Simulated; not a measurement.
# CBCl3O: the cost of one run

Computed with an electronic-structure code (the levels named in each step, unless a step's input says otherwise).

## (1) The structure to begin with

Bond lengths: Cl1–B2 1.726 Å, B2–Cl3 1.727 Å, B2–Cl4 1.717 Å, C5–O6 1.131 Å. Angles: Cl1–B2–Cl3 119.2°, Cl1–B2–Cl4 120.4°, Cl3–B2–Cl4 120.3°.

As a file:

```xyz
6

Cl    0.6219    1.2293   -0.5988
B    -0.1123    0.2683    0.6328
Cl   -0.3960   -1.4094    0.3368
Cl   -0.5590    0.9721    2.1342
C    -0.0928   -0.8316   -2.4386
O     0.8821   -1.3158   -2.7442
```

## (2) A rough first relaxation, PBE-D4/def2-SVP

File input.yaml:

```yaml
crystal:
  periodic: [false, false, false]
  atoms:
    - { symbol: Cl, position_ang: [0.62194, 1.22933, -0.59879] }
    - { symbol: B, position_ang: [-0.11228, 0.26832, 0.63282] }
    - { symbol: Cl, position_ang: [-0.39599, -1.40939, 0.33679] }
    - { symbol: Cl, position_ang: [-0.55898, 0.9721, 2.13416] }
    - { symbol: C, position_ang: [-0.0928, -0.83155, -2.43855] }
    - { symbol: O, position_ang: [0.8821, -1.31578, -2.74421] }
basis:
  gaussian: { orbitals: def2-SVP }
hamiltonian:
  xc: pbe
  dispersion: d4
relax:
  f_tol: 0.03
  max_steps: 200
```

Run with:

```bash
dft run input.yaml --threads 4 --pin off --max-ram 10240MiB --backend cpu --events-out ev --progress --plain --runs-dir out
```

What time and memory should one allow on 4 threads of Arm Neoverse V2, shared host?

About 31 s, with a peak of 0.14 GiB.
